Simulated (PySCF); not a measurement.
# C7H7N: runs on many settings, part 2 of 2

PySCF 2.14.0. Atoms count from 0. Earlier steps stand in the parts before.

## Step 5: Ultraviolet spectrum: PBE0/aug-cc-pVDZ

Job settings and geometry (Å):

```
{"job": {"kind": "uv", "xc": "PBE0", "basis": "aug-cc-pVDZ", "nstates": 1, "ntriplets": 2, "tda": true, "scf": {"aux": "def2-universal-jfit", "max_cycle": 100}}, "charge": 0, "multiplicity": 1}
N     -2.403271     1.460408     1.916413
C     -1.796352     1.114706     1.322819
C     -0.706511     0.496198     0.258811
C      0.460882     1.310600    -0.175198
C      1.529204     0.547802    -0.360289
C      1.282108    -0.895707    -0.022054
C     -0.193421    -0.939432     0.323841
C     -1.151852    -0.549816    -0.748786
H      0.389855     2.374947    -0.312072
H      2.490359     0.884106    -0.708041
H      1.900738    -1.203835     0.824857
H      1.523044    -1.551082    -0.862223
H     -0.523283    -1.610709     1.102487
H     -0.788383    -0.438685    -1.759919
H     -2.169262    -0.905085    -0.674161
```

Level: TDA PBE0/aug-cc-pVDZ, vertical, gas phase, core orbitals frozen in the response.

The log of the run:

```text
final grid: 127056 points
cycle   1  E = -324.9418659661  dE =  1.993e+00  |g| = 6.521e-01  |ddm| = 4.617e+01
cycle   2  E = -324.8748652967  dE =  6.700e-02  |g| = 8.685e-01  |ddm| = 9.171e+00
cycle   3  E = -325.0355550288  dE = -1.607e-01  |g| = 1.299e-01  |ddm| = 6.747e+00
cycle   4  E = -325.0391775342  dE = -3.623e-03  |g| = 4.151e-02  |ddm| = 5.943e-01
cycle   5  E = -325.0395368554  dE = -3.593e-04  |g| = 2.047e-02  |ddm| = 1.711e-01
cycle   6  E = -325.0396402141  dE = -1.034e-04  |g| = 2.468e-03  |ddm| = 8.227e-02
cycle   7  E = -325.0396415321  dE = -1.318e-06  |g| = 7.794e-04  |ddm| = 1.013e-02
cycle   8  E = -325.0396416935  dE = -1.614e-07  |g| = 1.469e-04  |ddm| = 4.521e-03
cycle   9  E = -325.0396416991  dE = -5.535e-09  |g| = 5.220e-05  |ddm| = 8.450e-04
cycle  10  E = -325.0396416997  dE = -6.637e-10  |g| = 9.610e-06  |ddm| = 2.216e-04
converged SCF energy = -325.0396416997

Static polarisability (au): isotropic 75.671, principal 63.524 71.738 91.752

Singlet excitations
state   eV       nm        f      main configurations
  1   6.1331    202.2   0.01320   H->L+1 0.69, H->L 0.28

Triplet excitations (Tamm-Dancoff, eV): 4.1277 6.0700
```

Run time: 31 s. Hardware: 1 thread of Arm Neoverse V1, shared host; peak memory 0.86 GiB.

A normal end doesn't make this result sound: one atom of the first bond was moved so that the bond is 0.8 times as long; the fitting basis def2-universal-jfit is not made for Coulomb and exchange fitting here. Its HOMO lies at -7.30 eV, against -8.32 eV in step 2 (BHandHLYP/pcSseg-1), a different level, so the two don't compare directly.

## Step 6: Shielding tensors: OPBE/STO-3G

Settings changed since step 5:

```diff
@@ -1,2 +1,2 @@
-{"job": {"kind": "uv", "xc": "PBE0", "basis": "aug-cc-pVDZ", "nstates": 1, "ntriplets": 2, "tda": true, "scf": {"aux": "def2-universal-jfit", "max_cycle": 100}}, "charge": 0, "multiplicity": 1}
+{"job": {"kind": "nmr", "xc": "OPBE", "basis": "STO-3G", "pop": false, "scf": {"max_cycle": 67}}, "charge": 0, "multiplicity": 1}
 N     -2.403271     1.460408     1.916413
```

With the program's defaults for keys left out, this is: GIAO OPBE/STO-3G NMR shielding, non-relativistic, gas phase.

The log of the run:

```text
final grid: 127056 points
cycle   1  E = -321.2185028739  dE =  1.887e+00  |g| = 4.688e-01  |ddm| = 5.595e+00
cycle   2  E = -321.0794959009  dE =  1.390e-01  |g| = 8.774e-01  |ddm| = 1.561e+00
cycle   3  E = -321.2765746521  dE = -1.971e-01  |g| = 7.129e-02  |ddm| = 1.057e+00
cycle   4  E = -321.2773416826  dE = -7.670e-04  |g| = 5.501e-02  |ddm| = 1.556e-01
cycle   5  E = -321.2782544657  dE = -9.128e-04  |g| = 1.279e-02  |ddm| = 8.107e-02
cycle   6  E = -321.2783056954  dE = -5.123e-05  |g| = 1.935e-03  |ddm| = 1.863e-02
cycle   7  E = -321.2783071140  dE = -1.419e-06  |g| = 3.656e-04  |ddm| = 3.628e-03
cycle   8  E = -321.2783071522  dE = -3.820e-08  |g| = 9.401e-05  |ddm| = 5.780e-04
cycle   9  E = -321.2783071551  dE = -2.893e-09  |g| = 2.347e-05  |ddm| = 1.608e-04
cycle  10  E = -321.2783071553  dE = -1.643e-10  |g| = 4.939e-06  |ddm| = 3.722e-05
converged SCF energy = -321.2783071553

GIAO shielding tensors (ppm)
atom      isotropic    diamagn.    paramagn.     s11        s22        s33       span
  0 N      126.110     326.923    -200.813     16.833     19.629    341.867    325.034
  1 C      168.431     267.710     -99.279    104.152    106.539    294.603    190.452
  2 C      184.643     252.636     -67.993    150.197    172.227    231.505     81.308
  3 C      126.448     255.568    -129.119     56.587    132.422    190.336    133.749
  4 C      124.857     255.389    -130.532     53.468    123.924    197.180    143.712
  5 C      194.929     246.299     -51.370    177.004    197.059    210.724     33.721
  6 C      203.811     251.738     -47.927    170.140    203.327    237.965     67.825
  7 C      208.547     253.260     -44.713    184.341    207.978    233.322     48.982
  8 H       27.245      30.626      -3.381     24.517     27.286     29.931      5.415
  9 H       27.501      30.431      -2.930     24.694     26.503     31.305      6.611
 10 H       30.408      30.085       0.323     24.902     27.204     39.118     14.216
 11 H       30.758      30.252       0.505     25.538     27.570     39.165     13.627
 12 H       30.774      31.590      -0.816     24.240     28.389     39.691     15.451
 13 H       32.086      32.501      -0.416     25.904     29.794     40.559     14.655
 14 H       30.985      30.948       0.037     25.184     28.046     39.724     14.540
```

Run time: 6.9 s. Hardware: 1 thread of Arm Neoverse V1, shared host.

It converged, yet the result is unsound: one atom of the first bond was moved so that the bond is 0.8 times as long; the basis STO-3G is minimal. Its HOMO lies at -4.75 eV, against -8.32 eV in step 2 (BHandHLYP/pcSseg-1), a different level, so the two don't compare directly.

## Step 7: Outcome

What follows sums up all 2 parts.

| quantity | value |
| --- | --- |
| 13C shifts against TMS (BHandHLYP/pcSseg-1) | 142.6, 140.4, 127.6, 38.7, 28.8, 28.0, 19.3 ppm |
| 1H shifts against TMS (BHandHLYP/pcSseg-1) | 6.13, 5.63, 2.84, 2.33, 2.14, 1.41, 0.33 ppm |
| 15N shifts against NH3 (BHandHLYP/pcSseg-1) | 297.8 ppm |
| largest coupling of the table (BHandHLYP/def2-SVP) | 1J(C,H) C3–H8, 255.6 Hz |
| property runs in this session | 5, of which 1 failed and 2 gave unsound results |

In words: Single values in the summary come from the first run of each kind that ended normally (BHandHLYP/pcSseg-1; BHandHLYP/def2-SVP), which need not be the best level. At BHandHLYP/pcSseg-1: The widest tensor belongs to N0: span 517 ppm, with a paramagnetic part of -372 ppm. Of the pairs tabulated at BHandHLYP/def2-SVP, C3–H8 couples most strongly (255.6 Hz; Fermi contact 255.0 Hz). Couplings across rotatable bonds belong to this one conformer; where others are populated, the observed values are averages. Couplings from bases without tight functions are rough.
